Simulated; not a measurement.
# HfF2: candidate structures

Aim: relax 2 candidate structures of HfF2 by the same steps and rank them by energy.

Method: DFT PBE, scalar-relativistic, plane waves, PAW.

1 further run of the same task is left out (it didn't finish).

**1. The structure to begin with**

The structure is tetragonal, space group P4/nmm (No. 129). Conventional cell: a = 3.671 Å, b = 3.671 Å, c = 5.601 Å, α = 90.00°, β = 90.00°, γ = 90.00°. Around Hf (site symmetry 4mm) lie 9 F at 2.41 to 2.60 Å. F (site symmetry -4m2) has 8 F at 2.38 to 2.60 Å and 4 Hf at 2.49 Å as nearest neighbours. F (site symmetry 4mm) has 4 F at 2.38 Å and 5 Hf at 2.41 to 2.60 Å as nearest neighbours.

Structure file:

```
Hf F
1.0
     3.67062    0.00000    0.00000
     0.00000    3.67062    0.00000
     0.00000    0.00000    5.60063
Hf F
2 4
Direct
  0.00000 0.50000 0.70000
  0.50000 0.00000 0.30000
  0.00000 0.00000 0.00000
  0.50000 0.50000 0.00000
  0.00000 0.50000 0.27000
  0.50000 0.00000 0.73000
```

This is candidate A: Cu2Sb type (P4/nmm, No. 129).

**2. Quick check of gap, pressure and forces (candidate A)**

Contents of input.yaml:

```yaml
crystal:
  lattice:
    - [3.6706167747, 0.0, 0.0]
    - [0.0, 3.6706167747, 0.0]
    - [0.0, 0.0, 5.6006329595]
  atoms:
    - { symbol: Hf, position: [0.0, 0.5, 0.7] }
    - { symbol: Hf, position: [0.5, 0.0, 0.3] }
    - { symbol: F, position: [0.0, 0.0, 0.0] }
    - { symbol: F, position: [0.5, 0.5, 0.0] }
    - { symbol: F, position: [0.0, 0.5, 0.27] }
    - { symbol: F, position: [0.5, 0.0, 0.73] }
basis:
  ecutwfc: 420
kpoints:
  mp_grid: { grid: [6, 6, 4] }
hamiltonian:
  xc: pbe
scf:
  occupations: { method: gaussian, width: 0.1 }
  lower_state_search: "off"
output:
  forces: true
  stress: true
  eigenvalues: true
```

Launch:

```
$ dft run input.yaml --threads 1 --pin off --max-ram 2560MiB --backend cpu --events-out ev --progress --plain --runs-dir out
```

The program printed (excerpt; [...] marks lines left out):

```text
[...]
SCF converged after 8 iterations
Free energy (F): -34678.206039 eV
[...]
E sigma→0 (E₀):  -34678.206037 eV
Entropy (-TS):   -0.000005 eV (-0.001 meV/atom)
Fermi energy:    15.638315 eV
[...]
--- Forces (eV/Å), atoms counted from 1 ---
  atom   1  Hf    -0.00000000     0.00000000    -0.66534437
  atom   2  Hf     0.00000000     0.00000000     0.66534437
  atom   3  F      0.00000000     0.00000000     0.00000000
  atom   4  F      0.00000000     0.00000000    -0.00000000
  atom   5  F      0.00000000     0.00000000     1.06071922
  atom   6  F     -0.00000000     0.00000000    -1.06071922
[...]
--- Stress (GPa, compression-positive) ---
       -9.491933       0.000000       0.000000
        0.000000      -9.491933       0.000000
        0.000000       0.000000     -10.393940
  P = ⅓ Tr σ = -9.7926 GPa (-97.926 kbar)
--- Band table (eV; the first three rows and the last of 30) ---
[...]
```

It took 11 s on 1 thread of Arm Neoverse N1, shared host; peak memory 0.37 GiB.

The probe gives pressure -9.8 GPa, largest force 1.06 eV/Å, gap on this mesh 0.51 eV. With stress or forces this large, a rough relaxation on a coarse mesh goes ahead of the careful one.

(Continued in part 2 of 4.)
